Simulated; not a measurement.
**Yb2Ag: from a guess to a relaxed structure**

The task: take a trial cell of Yb2Ag to zero force and stress.

Method: DFT PBE, scalar-relativistic, plane waves, PAW.

2 further runs of the same task are left out: 1 that didn't finish, 1 set aside as unsound or not needed.

**1. The system as given**

Symmetry: Fm-3m, No. 225, cubic system. Conventional cell: a = 7.041 Å, b = 7.041 Å, c = 7.041 Å, α = 90.00°, β = 90.00°, γ = 90.00°. Around Yb (site symmetry -43m) lie 4 Ag at 3.05 Å. Ag (site symmetry m-3m) has 8 Yb at 3.05 Å as nearest neighbours.

Structure file:

```xyz
3
Lattice="0.0000 3.5203 3.5203 3.5203 0.0000 3.5203 3.5203 3.5203 0.0000" Properties=species:S:1:pos:R:3 pbc="T T T"
Yb    1.7601    1.7601    1.7601
Yb    5.2804    5.2804    5.2804
Ag    0.0000    0.0000    0.0000
```

Recipe of the guess: species swapped into a database cell of Na2Te (Fm-3m, No. 225), with Yb on the Na sites and Ag on the Te sites. Its size is a rough estimate.

**2. A first look at the guess**

Contents of input.yaml:

```yaml
crystal:
  lattice:
    - [0.0, 3.52025214, 3.52025214]
    - [3.52025214, 0.0, 3.52025214]
    - [3.52025214, 3.52025214, 0.0]
  atoms:
    - { symbol: Yb, position: [0.25, 0.25, 0.25] }
    - { symbol: Yb, position: [0.75, 0.75, 0.75] }
    - { symbol: Ag, position: [0.0, 0.0, 0.0] }
basis:
  ecutwfc: 420
kpoints:
  mp_grid: { grid: [4, 4, 4] }
hamiltonian:
  xc: pbe
scf:
  occupations: { method: gaussian, width: 0.1 }
  lower_state_search: "off"
output:
  forces: true
  stress: true
  eigenvalues: true
```

Run with:

```
$ dft run input.yaml --threads 1 --pin off --max-ram 2048MiB --backend cpu --events-out ev --progress --plain --runs-dir out
```

Standard output (excerpt; [...] marks lines left out):

```text
[...]
SCF converged after 13 iterations
Free energy (F): -35180.909556 eV
[...]
E sigma→0 (E₀):  -35180.893435 eV
Entropy (-TS):   -0.032242 eV (-10.747 meV/atom)
Fermi energy:    12.130214 eV
[...]
--- Forces (eV/Å), atoms counted from 1 ---
  atom   1  Yb     0.00000000     0.00000000    -0.00000000
  atom   2  Yb     0.00000000     0.00000000    -0.00000000
  atom   3  Ag    -0.00000000     0.00000000    -0.00000000
[...]
--- Stress (GPa, compression-positive) ---
        3.512904       0.000000      -0.000000
        0.000000       3.512904      -0.000000
       -0.000000       0.000000       3.512904
  P = ⅓ Tr σ = 3.5129 GPa (35.129 kbar)
--- Band table (eV; the first three rows and the last of 8) ---
[...]
```

It took 2.9 s on 1 thread of Arm Neoverse V1, shared host; peak memory 0.34 GiB.

From the probe: pressure 3.5 GPa, largest force 0.00 eV/Å, gap on this mesh none (metal). The relaxation goes to the converged mesh at once.

**3. Spin check on a coarse mesh**

input.yaml, as its differences from that of step 2:

```diff
@@ -6,4 +6,4 @@
   atoms:
-    - { symbol: Yb, position: [0.25, 0.25, 0.25] }
-    - { symbol: Yb, position: [0.75, 0.75, 0.75] }
+    - { symbol: Yb, position: [0.25, 0.25, 0.25], spin: 1.0 }
+    - { symbol: Yb, position: [0.75, 0.75, 0.75], spin: 1.0 }
     - { symbol: Ag, position: [0.0, 0.0, 0.0] }
@@ -22 +22,4 @@
   eigenvalues: true
+  populations: true
+magnetization:
+  spin_polarized: true
```

Run with:

```
$ dft run input.yaml --threads 1 --pin off --max-ram 2048MiB --backend cpu --events-out ev --progress --plain --runs-dir out
```

Standard output (excerpt; [...] marks lines left out):

```text
[...]
SCF converged after 26 iterations
Magnetization: -0.0001 μB (33.4999 up, 33.5001 down)
Absolute magnetization: 0.0001 μB (∫|ρ↑−ρ↓|, with the PAW one-centre terms)
Spin contamination: 0.0000 ħ² per cell (⟨S²⟩ above its minimum at these occupations)
Per-site moments (μB) at R_I (Å): [(-2.167503495430002e-5, 1.2575589596486956), (-2.167503495426999e-5, 1.2575589596486956), (-7.704081082172045e-6, 1.2575589596486956)]
Free energy (F): -35180.909556 eV
[...]
E sigma→0 (E₀):  -35180.893435 eV
Entropy (-TS):   -0.032241 eV (-10.747 meV/atom)
Fermi energy:    12.130217 eV
[...]
--- Forces (eV/Å), atoms counted from 1 ---
  atom   1  Yb    -0.00000000     0.00000000    -0.00000000
  atom   2  Yb    -0.00000000     0.00000000     0.00000000
  atom   3  Ag    -0.00000000     0.00000000     0.00000000
[...]
--- Stress (GPa, compression-positive) ---
        3.512955       0.000000       0.000000
       -0.000000       3.512955       0.000000
        0.000000      -0.000000       3.512955
  P = ⅓ Tr σ = 3.5130 GPa (35.130 kbar)
--- Band table (eV; the first three rows and the last of 16) ---
[...]
--- Löwdin populations: 3 sites ---
  site symbol       q [e]    m [muB]
     0     Yb     24.1832    -0.0001
     1     Yb     24.1832    -0.0001
     2     Ag     18.4640    -0.0000
  spilling = 0.002532 (of n_electrons = 67.000000)
```

Wall time 12 s (1 thread of Arm Neoverse V1, shared host); peak memory 0.38 GiB.

By site:

| atom | Löwdin electrons |
| --- | --- |
| Yb1 | 24.18 |
| Yb2 | 24.18 |
| Ag3 | 18.46 |

The Löwdin counts miss 0.17 of the 67 electrons, which the atomic orbitals do not span, so they are no charges.

The same cell is solved with trial moments on Yb. The largest site moment that stays is 0.00 μB and the cell's total 0.00 μB. The workflow keeps spin only above 0.25 μB on a site, so the next run goes without spin.

(Continued in part 2 of 2.)
